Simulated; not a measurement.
# TaB2Mo: from a guess to a relaxed structure, part 3 of 3

Aim: relax a trial structure of TaB2Mo and see where it ends.

DFT PBE, scalar-relativistic, plane waves, PAW. The steps go on from the part before.

## 5. Full relaxation

The end of the coarse run is made exact in the group found at a tolerance of 0.06 Å and reduced to its primitive cell.

The input, input.yaml:

```yaml
crystal:
  lattice:
    - [4.4653356942, 0.0, 0.0]
    - [-2.2326678471, 3.8670941476, 0.0]
    - [0.0, 0.0, 3.092846815]
  atoms:
    - { symbol: Ta, position: [0.3333333333, 0.6666666667, 0.5] }
    - { symbol: B, position: [0.6666666667, 0.3333333333, 0.7492402788] }
    - { symbol: B, position: [0.6666666667, 0.3333333333, 0.2507597212] }
    - { symbol: Mo, position: [0.0, 0.0, 0.5] }
basis:
  ecutwfc: 420
kpoints:
  mp_grid: { grid: [12, 12, 16] }
hamiltonian:
  xc: pbe
scf:
  occupations: { method: gaussian, width: 0.1 }
output:
  forces: true
  stress: true
  eigenvalues: true
relax:
  adjacent_minimum: "off"
  f_tol: 0.01
  max_steps: 80
  cell: { stress_tol: 0.05 }
```

Started as:

```console
$ dft run input.yaml --threads 1 --pin off --max-ram 2560MiB --backend cpu --events-out ev --progress --plain --runs-dir out
```

The program printed:

```text
Warning: RAYON_NUM_THREADS=1 ignored (pool sized by the plan → 1); use --threads N
Engine: dft, aarch64-unknown-linux-gnu
Pseudopotentials: kind: paw
Pseudopotential: Ta, paw, valence charge 13, recommended cutoff 420 eV (normal), Ta.paw
Pseudopotential: B, paw, valence charge 3, recommended cutoff 420 eV (normal), B.paw
Pseudopotential: Mo, paw, valence charge 14, recommended cutoff 420 eV (normal), Mo.paw
Functional definition: PBE
  parameter kappa = 0.804
  parameter beta = 0.06672455060314922
  exchange = pbe_x(kappa = kappa, mu = beta*pi^2/3)
  correlation = pbe_c(beta = beta)
Crystal: 4 atoms, lattice volume = 53.407 Å³
Basis set: ecut = 420 eV, 1025 PW (Γ), exchange–correlation on 60×60×48 points (8 copies of the dense FFT grid, shifted against one another)
Bands: 21, of which v1, the nominal top of the filled ones, is band 17 counted from 1 (16 counted from 0)
Symmetry: 12 space group operations
Space group: P-6m2 (ITA 187), of the structure as read, at distance tolerance 3.8e-5 Å
k-points: 171 of 2304 (time reversal used)
Non-local potential: Ta, projectors of the file, l = 0: 3, l = 1: 2, l = 2: 2, l = 3: 1
Non-local potential: B, projectors of the file, l = 0: 2, l = 1: 2, l = 2: 1
Non-local potential: Mo, projectors of the file, l = 0: 3, l = 1: 2, l = 2: 2, l = 3: 1
PAW form: soft (Blöchl's): semilocal exchange-correlation on the pseudo side does not see the compensation charge
PAW one-centre angular grid: Ta, 590 points (default); XC on 64 Gauss nodes
PAW one-centre angular grid: B, 110 points (default); XC on 64 Gauss nodes
PAW one-centre angular grid: Mo, 590 points (default); XC on 64 Gauss nodes
Initial density: superposition of atomic densities (neutral atoms: chi_scale 0, normalization atom), corrected by the library's trained network
Initial wavefunctions: pseudopotential atomic-orbital guess
Functional: x = pbe(κ = 0.804, μ = 0.2195149727645171), c = pbe(β = 0.06672455060314922)
SCF iter   1: F=—  HF=-15196.693965 eV  |F-HF|=—  |Δ(HF+E_count)|=         —  Δρ=1.14e-2  dr2=8.44e-2  ethr=1.77e-3  ⟨swp⟩=4.9  Hψ=16451  notcnv=0
preconditioner: auto → none  [metal: Δε(μ)=0.008 eV  Ē_g=5.496 eV  σ=0.100 eV  W_gap=0.04  n_scr=8 (ndim 8)  ℏωp=20.9 eV  f_vac=0.000  D(μ)=3.38/eV (n_scr^D=32)  sad-step TF]
SCF iter   2: F=—  HF=-15196.675845 eV  |F-HF|=—  |Δ(HF+E_count)|=   1.81e-2  Δρ=6.05e-3  dr2=2.62e-2  ethr=2.56e-4  ⟨swp⟩=1.0  Hψ=4960  notcnv=0
SCF iter   3: F=—  HF=-15196.668275 eV  |F-HF|=—  |Δ(HF+E_count)|=   7.57e-3  Δρ=4.68e-4  dr2=1.06e-4  ethr=7.94e-5  ⟨swp⟩=2.5  Hψ=5599  notcnv=0
SCF iter   4: F=—  HF=-15196.668289 eV  |F-HF|=—  |Δ(HF+E_count)|=   1.41e-5  Δρ=1.49e-4  dr2=1.66e-5  ethr=3.20e-7  ⟨swp⟩=2.1  Hψ=6070  notcnv=0
SCF iter   5: F=—  HF=-15196.668306 eV  |F-HF|=—  |Δ(HF+E_count)|=   1.68e-5  Δρ=3.11e-5  dr2=2.23e-7  ethr=5.04e-8  ⟨swp⟩=2.1  Hψ=4779  notcnv=0  defer=5
SCF iter   6: F=-15196.668306 eV  HF=-15196.668306 eV  |F-HF|=7.36e-9  |Δ(HF+E_count)|=   8.04e-8  Δρ=4.54e-6  dr2=1.21e-8  ethr=3.03e-10  ⟨swp⟩=6.2  Hψ=14585  notcnv=0
SCF 1 converged in 6 iterations: F = -15196.668306 eV  dr2 = 1.21e-8
relax step   1: F+E_penalty+E_count = -15196.66830571 eV  Δ(F+E_penalty+E_count) = +0.000e0 eV  max|allowed force component| = 1.130e-1 eV/Å  Δτ_max = 0.0000 Å  P = +0.089 GPa  Ω = 53.407 Å³  (6 SCF iters, dr2 threshold 1.00e-7 eV, accepted)
Crystal: 4 atoms, lattice volume = 53.440 Å³
Initial density: handed on by an earlier stage of this run
Initial wavefunctions: those handed on with the density
iter 1 solved again at ethr=1.66e-7 eV; its pass at ethr=3.10e-3 eV (dr2=5.47e-5 eV) is discarded
SCF iter   1: F=—  HF=-15196.668389 eV  |F-HF|=—  |Δ(HF+E_count)|=         —  Δρ=2.61e-4  dr2=5.55e-5  ethr=1.66e-7  ⟨swp⟩=1.0  Hψ=17334  notcnv=0
preconditioner: auto → none  [metal: Δε(μ)=0.002 eV  Ē_g=5.487 eV  σ=0.100 eV  W_gap=0.01  n_scr=8 (ndim 8)  ℏωp=20.9 eV  f_vac=0.000  D(μ)=3.29/eV (n_scr^D=32)]
SCF iter   2: F=—  HF=-15196.668394 eV  |F-HF|=—  |Δ(HF+E_count)|=   5.50e-6  Δρ=6.65e-5  dr2=2.87e-6  ethr=1.66e-7  ⟨swp⟩=2.0  Hψ=4654  notcnv=0
iter 3 did not close the SCF: its close was put off for the readings that it lacked (scf_convergence_deferred on its scf_iter line)
SCF iter   3: F=-15196.668394 eV  HF=-15196.668394 eV  |F-HF|=1.80e-8  |Δ(HF+E_count)|=   4.01e-7  Δρ=1.63e-5  dr2=8.10e-8  ethr=8.70e-9  ⟨swp⟩=2.0  Hψ=4823  notcnv=0
iter 4 did not close the SCF: its close was put off for the readings that it lacked (scf_convergence_deferred on its scf_iter line)
SCF iter   4: F=-15196.668394 eV  HF=-15196.668394 eV  |F-HF|=1.00e-10  |Δ(HF+E_count)|=   1.14e-8  Δρ=4.67e-6  dr2=5.84e-9  ethr=2.45e-10  ⟨swp⟩=2.0  Hψ=4470  notcnv=0
iter 5 did not close the SCF: its close was put off for the readings that it lacked (scf_convergence_deferred on its scf_iter line)
SCF iter   5: F=-15196.668394 eV  HF=-15196.668394 eV  |F-HF|=1.09e-11  |Δ(HF+E_count)|=   1.88e-9  Δρ=5.69e-7  dr2=9.67e-11  ethr=1.77e-11  ⟨swp⟩=2.3  Hψ=5097  notcnv=0
SCF iter   6: F=-15196.668394 eV  HF=-15196.668394 eV  |F-HF|=5.46e-12  |Δ(HF+E_count)|=  5.09e-11  Δρ=1.01e-7  dr2=2.78e-12  ethr=1.00e-12  ⟨swp⟩=1.4  Hψ=8746  notcnv=0
SCF 2 converged in 6 iterations: F = -15196.668394 eV  dr2 = 2.78e-12
relax step   2: F+E_penalty+E_count = -15196.66839394 eV  Δ(F+E_penalty+E_count) = -8.823e-5 eV  max|allowed force component| = 4.104e-2 eV/Å  Δτ_max = 0.0007 Å  P = -0.026 GPa  Ω = 53.440 Å³  energy of the carried Pulay correction = -2.511e-5 eV  (6 SCF iters, dr2 threshold 4.00e-7 eV, accepted)
Crystal: 4 atoms, lattice volume = 53.421 Å³
iter 1 solved again at ethr=3.51e-8 eV; its pass at ethr=3.10e-3 eV (dr2=1.16e-5 eV) is discarded
SCF iter   1: F=—  HF=-15196.668412 eV  |F-HF|=—  |Δ(HF+E_count)|=         —  Δρ=1.50e-4  dr2=1.21e-5  ethr=3.51e-8  ⟨swp⟩=2.0  Hψ=20256  notcnv=0
preconditioner: auto → none  [metal: Δε(μ)=0.004 eV  Ē_g=5.489 eV  σ=0.100 eV  W_gap=0.02  n_scr=8 (ndim 8)  ℏωp=20.9 eV  f_vac=0.000  D(μ)=3.30/eV (n_scr^D=32)]
SCF iter   2: F=—  HF=-15196.668428 eV  |F-HF|=—  |Δ(HF+E_count)|=   1.65e-5  Δρ=4.09e-5  dr2=6.41e-7  ethr=3.51e-8  ⟨swp⟩=2.0  Hψ=4701  notcnv=0
iter 3 did not close the SCF: its close was put off for the readings that it lacked (scf_convergence_deferred on its scf_iter line)
SCF iter   3: F=-15196.668428 eV  HF=-15196.668428 eV  |F-HF|=3.02e-9  |Δ(HF+E_count)|=   1.38e-7  Δρ=9.98e-6  dr2=2.23e-8  ethr=1.94e-9  ⟨swp⟩=2.0  Hψ=4661  notcnv=0
iter 4 did not close the SCF: its close was put off for the readings that it lacked (scf_convergence_deferred on its scf_iter line)
SCF iter   4: F=-15196.668428 eV  HF=-15196.668428 eV  |F-HF|=8.00e-11  |Δ(HF+E_count)|=   2.84e-9  Δρ=1.98e-6  dr2=9.93e-10  ethr=6.77e-11  ⟨swp⟩=2.3  Hψ=4868  notcnv=0
iter 5 did not close the SCF: its close was put off for the readings that it lacked (scf_convergence_deferred on its scf_iter line)
SCF iter   5: F=-15196.668428 eV  HF=-15196.668428 eV  |F-HF|=1.82e-12  |Δ(HF+E_count)|=  9.64e-11  Δρ=3.07e-7  dr2=2.16e-11  ethr=3.01e-12  ⟨swp⟩=2.1  Hψ=5416  notcnv=0
SCF iter   6: F=-15196.668428 eV  HF=-15196.668428 eV  |F-HF|=5.46e-12  |Δ(HF+E_count)|=  5.46e-12  Δρ=4.71e-8  dr2=1.37e-12  ethr=1.00e-12  ⟨swp⟩=1.4  Hψ=8787  notcnv=0
SCF 3 converged in 6 iterations: F = -15196.668428 eV  dr2 = 1.37e-12
relax step   3: F+E_penalty+E_count = -15196.66842814 eV  Δ(F+E_penalty+E_count) = -3.420e-5 eV  max|allowed force component| = 3.829e-3 eV/Å  Δτ_max = 0.0004 Å  P = +0.027 GPa  Ω = 53.421 Å³  energy of the carried Pulay correction = -1.056e-5 eV  (6 SCF iters, dr2 threshold 1.05e-7 eV, accepted)
Initial wavefunctions: pseudopotential atomic-orbital guess (no wavefunctions were taken with the density)
iter 1 solved again at ethr=2.76e-8 eV; its pass at ethr=3.10e-3 eV (dr2=9.11e-6 eV) is discarded
SCF iter   1: F=—  HF=-15196.668414 eV  |F-HF|=—  |Δ(HF+E_count)|=         —  Δρ=4.69e-5  dr2=2.42e-8  ethr=2.76e-8  ⟨swp⟩=3.5  Hψ=26198  notcnv=0
preconditioner: auto → none  [metal: Δε(μ)=0.002 eV  Ē_g=5.489 eV  σ=0.100 eV  W_gap=0.01  n_scr=8 (ndim 8)  ℏωp=20.9 eV  f_vac=0.000  D(μ)=3.30/eV (n_scr^D=32)]
SCF iter   2: F=—  HF=-15196.668437 eV  |F-HF|=—  |Δ(HF+E_count)|=   2.31e-5  Δρ=2.34e-5  dr2=6.06e-9  ethr=7.33e-11  ⟨swp⟩=2.0  Hψ=5921  notcnv=0
SCF iter   3: F=—  HF=-15196.668438 eV  |F-HF|=—  |Δ(HF+E_count)|=   9.01e-7  Δρ=4.42e-7  dr2=1.28e-10  ethr=1.84e-11  ⟨swp⟩=1.0  Hψ=3594  notcnv=0
iter 4 did not close the SCF: its close was put off for the readings that it lacked (scf_convergence_deferred on its scf_iter line)
SCF iter   4: F=-15196.668438 eV  HF=-15196.668438 eV  |F-HF|=1.82e-12  |Δ(HF+E_count)|=  2.18e-11  Δρ=8.75e-8  dr2=3.40e-12  ethr=1.00e-12  ⟨swp⟩=2.2  Hψ=4939  notcnv=0
iter 5 did not close the SCF: its close was put off for the readings that it lacked (scf_convergence_deferred on its scf_iter line)
SCF iter   5: F=-15196.668438 eV  HF=-15196.668438 eV  |F-HF|=3.64e-12  |Δ(HF+E_count)|=  1.82e-12  Δρ=3.66e-8  dr2=5.52e-13  ethr=1.00e-12  ⟨swp⟩=1.0  Hψ=3594  notcnv=0
iter 6 did not close the SCF: its close was put off for the readings that it lacked (scf_convergence_deferred on its scf_iter line)
SCF iter   6: F=-15196.668438 eV  HF=-15196.668438 eV  |F-HF|=1.82e-12  |Δ(HF+E_count)|=    0.00e0  Δρ=3.09e-9  dr2=5.43e-15  ethr=1.00e-12  ⟨swp⟩=1.0  Hψ=3593  notcnv=0
iter 7 did not close the SCF: its close was put off for the readings that it lacked (scf_convergence_deferred on its scf_iter line)
SCF iter   7: F=-15196.668438 eV  HF=-15196.668438 eV  |F-HF|=1.82e-12  |Δ(HF+E_count)|=    0.00e0  Δρ=9.40e-10  dr2=2.84e-16  ethr=1.00e-12  ⟨swp⟩=1.0  Hψ=3596  notcnv=0
SCF iter   8: F=-15196.668438 eV  HF=-15196.668438 eV  |F-HF|=3.64e-12  |Δ(HF+E_count)|=  1.82e-12  Δρ=2.17e-10  dr2=2.38e-17  ethr=1.00e-12  ⟨swp⟩=1.9  Hψ=9174  notcnv=0
SCF 4 converged in 8 iterations: F = -15196.668438 eV  dr2 = 2.38e-17
relax step   4: F+E_penalty+E_count = -15196.66843779 eV  Δ(F+E_penalty+E_count) = -9.642e-6 eV  max|allowed force component| = 3.827e-3 eV/Å  Δτ_max = 0.0000 Å  P = +0.027 GPa  Ω = 53.421 Å³  stress off target by 4.37e-2 GPa  SCF on the basis re-selected at this cell (its energy is not comparable with the rows above)  (8 SCF iters)
basis re-selected at this cell: Δ(F+E_penalty+E_count) = -9.642e-6 eV, ΔP = +0.000 GPa vs the last step (what re-selecting the basis moved, of the pressure what is left beyond the Pulay correction that the steps carried, after the strain that the cell walked since its last selection, with what the two solves' SCF thresholds leave and, on support functions, any second-order correction that the steps lacked; it is no measure of the basis error at this ecutwfc). This SCF's stress stands 4.37e-2 GPa from its target on what of the cell is left free (relax.cell.stress_tol is 5.00e-2 GPa) and its largest allowed force component is 3.83e-3 eV/Å (relax.f_tol is 1.00e-2 eV/Å): within both
SCF converged after 8 iterations
Free energy (F): -15196.668438 eV
Harris-Foulkes:  -15196.668438 eV  (|F-HF|=3.64e-12)
Internal energy: -15196.651962 eV  (E = F + TS)
E sigma→0 (E₀):  -15196.660200 eV
Entropy (-TS):   -0.016476 eV (-4.119 meV/atom)
Fermi energy:    14.913350 eV
--- Per-component energies (eV) ---
  E_band       = -242.437983
  E_kinetic    = 903.244248
  E_local      = -1839.984422  (includes V_loc(G=0)·N_el)
  E_nonlocal   = 185.719688
  E_hartree    = 639.151844
  E_xc         = -463.741981
  E_vxc        = -505.981035  (∫ρ·V_xc dr)
  E_paw        = -11756.320143  (= ΣΔE_a)
  E_vpaw       = -263.740351  (= ΣTr[D̂ρ^β])
  E_aug_tail   = 0.000201  (compensation charges beyond the density's cutoff)
  E_ewald      = -2864.721396
  E_smearing   = -0.016476  (= −TS)
  E_closure    = 0.000000  (closes the sum)
  Σ components = -15196.668438   (vs F -15196.668438, Δ=0.00e0)
--- Forces (eV/Å), atoms counted from 1 ---
  atom   1  Ta     0.00000000    -0.00000000    -0.00000000
  atom   2  B     -0.00000000    -0.00000000    -0.00382720
  atom   3  B     -0.00000000     0.00000000     0.00382720
  atom   4  Mo    -0.00000000     0.00000000     0.00000000
  max |Σ_I F_I| component: 4.51e-17 eV/Å
--- Stress (GPa, compression-positive) ---
        0.018447      -0.000000      -0.000000
        0.000000       0.018447      -0.000000
       -0.000000      -0.000000       0.043657
  P = ⅓ Tr σ = 0.0269 GPa (0.269 kbar)
--- Band table (eV; the first three rows and the last of 171) ---
  k-point 0: bands = ["-52.8592", "-45.6143", "-20.2288", "-20.2288", "-19.6005", "-19.1398", "-19.0476", "-19.0476", "3.3546", "9.8338", "9.8338", "10.0088", "12.6782", "14.1147", "14.5749", "14.5749", "15.2035", "15.2035", "15.3455", "17.8084", "17.8084"]
  k-point 1: bands = ["-52.8585", "-45.6134", "-20.2274", "-20.2274", "-19.6127", "-19.1533", "-19.0465", "-19.0465", "3.4018", "9.8782", "9.8782", "9.9444", "12.7436", "14.2138", "14.4880", "14.4880", "15.1643", "15.1643", "15.3856", "17.5925", "17.5925"]
  k-point 2: bands = ["-52.8566", "-45.6107", "-20.2232", "-20.2232", "-19.6476", "-19.1913", "-19.0432", "-19.0432", "3.5416", "9.7336", "10.0104", "10.0104", "12.9763", "14.2156", "14.2156", "14.4766", "15.1119", "15.1119", "15.5364", "17.0854", "17.0854"]
  k-point 170: bands = ["-52.8396", "-45.5950", "-20.3383", "-19.8401", "-19.7896", "-19.5603", "-19.4316", "-18.8518", "6.0368", "6.7618", "11.5903", "11.7012", "12.2662", "12.6908", "13.3564", "13.6454", "13.9222", "14.5842", "17.6803", "18.0517", "19.1876"]
--- Relaxed structure (3 steps of the walk, 3 accepted, 1 SCFs on fresh bases) ---
  F+E_penalty+E_count = -15196.66843779 eV   max|allowed force component| = 3.827e-3 eV/Å   (the final SCF, on the basis selected at the relaxed cell)
  cell:  # Å, volume = 53.4209 Å³
    - [4.465299152737336, -1.2179447025098505e-33, 0.0]
    - [-2.232649576368668, 3.8670625017676628, 0.0]
    - [0.0, 0.0, 3.093706200015441]
  atoms:
    - { symbol: Ta, position: [0.33333333333333326, 0.6666666666666666, 0.5] }
    - { symbol: B, position: [0.6666666666666666, 0.33333333333333326, 0.7496095474858556] }
    - { symbol: B, position: [0.6666666666666666, 0.33333333333333326, 0.25039045251414443] }
    - { symbol: Mo, position: [-2.3129646347434486e-17, -1.850371707600888e-17, 0.5] }
```

It took 90 s on 1 thread of Arm Neoverse V1, shared host; peak memory 0.5 GiB.

Relaxation path:

| step | E - E(step 1) (eV/cell) | largest force component (eV/Å) | pressure (GPa) | volume (Å³) |
| --- | --- | --- | --- | --- |
| 1 | 0.0000 | 0.1130 | 0.09 | 53.41 |
| 2 | -0.0001 | 0.0410 | -0.03 | 53.44 |
| 3 | -0.0001 | 0.0038 | 0.03 | 53.42 |
| 4 | -0.0001 | 0.0038 | 0.03 | 53.42 |

Step 1 is the start. Step 4 repeats the geometry before it on a plane-wave basis chosen anew for that cell, so its energy need not be comparable with the rows above.

|  | before | after | change |
| --- | --- | --- | --- |
| a (Å) | 4.465 | 4.465 | 0.0 % |
| b (Å) | 4.465 | 4.465 | 0.0 % |
| c (Å) | 3.093 | 3.094 | 0.0 % |
| volume (Å³/atom) | 13.35 | 13.36 | 0.0 % |
| shortest distance (Å) | 1.542 | 1.544 | +0.2 % |
| space group (0.01 Å) | P-6m2 | P-6m2 | same |

The run keeps the 12 symmetry operations of the start, so it could not have lowered the symmetry.

## 6. A further run, with the input changed

The input, input.yaml:

```yaml
crystal:
  lattice:
    - [3.12570941, 0.0, 0.0]
    - [-1.5628547, 2.70694375, 0.0]
    - [0.0, 0.0, 2.16559434]
  atoms:
    - { symbol: Ta, position: [0.3333333333, 0.6666666667, 0.5] }
    - { symbol: B, position: [0.6666666667, 0.3333333333, 0.7496095475] }
    - { symbol: B, position: [0.6666666667, 0.3333333333, 0.2503904525] }
    - { symbol: Mo, position: [0.0, 0.0, 0.5] }
basis:
  ecutwfc: 420
kpoints:
  mp_grid: { grid: [12, 12, 16] }
hamiltonian:
  xc: pbe
scf:
  occupations: { method: gaussian, width: 0.1 }
  max_iter: 80
output:
  forces: true
  eigenvalues: true
  stress: true
```

Started as:

```console
$ dft run input.yaml --threads 1 --pin off --max-ram 2560MiB --backend cpu --events-out ev --progress --plain --runs-dir out
```

The program printed (excerpt; [...] marks lines left out):

```text
Warning: RAYON_NUM_THREADS=1 ignored (pool sized by the plan → 1); use --threads N
[...]
Pseudopotentials: kind: paw
Pseudopotential: Ta, paw, valence charge 13, recommended cutoff 420 eV (normal), Ta.paw
Pseudopotential: B, paw, valence charge 3, recommended cutoff 420 eV (normal), B.paw
Pseudopotential: Mo, paw, valence charge 14, recommended cutoff 420 eV (normal), Mo.paw
Functional definition: PBE
[...]
Crystal: 4 atoms, lattice volume = 18.323 Å³
[...]
  atom   1  Ta     0.00000000    -0.00000000     0.00000000
  atom   2  B      0.00000000    -0.00000000     6.19497195
  atom   3  B      0.00000000    -0.00000000    -6.19497195
  atom   4  Mo    -0.00000000     0.00000000     0.00000000
[...]
--- Stress (GPa, compression-positive) ---
     1523.228347      -0.000000       0.000000
       -0.000000    1523.228347       0.000000
        0.000000       0.000000    1444.888304
  P = ⅓ Tr σ = 1497.1150 GPa (14971.150 kbar)
--- Band table (eV; the first three rows and the last of 171) ---
[... band rows left out ...]
[...]
```

Run time: 10 s. Hardware: 1 thread of Arm Neoverse V1, shared host; peak memory 0.36 GiB.

## 7. A look at that input

The program finished normally. It gives a pressure of 1497 GPa and a largest force of 6.2 eV/Å, far from the sound run.

The structure is squeezed far below its natural size. The shortest distance in the input is 1.08 Å, between atoms 2 (B) and 3 (B).

Fix: use the intended lattice or bond lengths.

```
    run     ending   energy change  pressure (GPa)  gap (eV)  force (eV/Å)  cycles  time
 step 5  converged               0             0.0      0.00          0.00       -  90 s
altered  converged  +16.62 eV/atom          1497.1      0.00          6.19       8  10 s
```

Changing the structure moves the energy by +16.62 eV/atom, and the pressure goes from 0.0 to 1497.1 GPa and the largest force goes from 0.00 to 6.19 eV/Å.

## 8. Results

The summary covers parts 1 to 3. Changes of volume or cell count from the first structure of part 1.

| quantity | value |
| --- | --- |
| symmetry at the end (tolerance 0.05 Å) | space group P-6m2 (No. 187) |
| conventional cell | a = 4.465 Å, b = 4.465 Å, c = 3.094 Å, α = 90.00°, β = 90.00°, γ = 120.00° |
| volume | 13.36 Å³/atom |
| energy over the elements | +0.86 eV/atom |
| gap on the mesh | none (metal) |

The space group P-6m2 (No. 187) is kept, and the volume per atom shrinks by 1.4 % from the first guess. With a positive formation energy it can't be a ground state. No finished test with a distortion of lower symmetry is shown, so the end may be a saddle point. The runs treat Ta without spin-orbit coupling. Other magnetic orders were not searched.
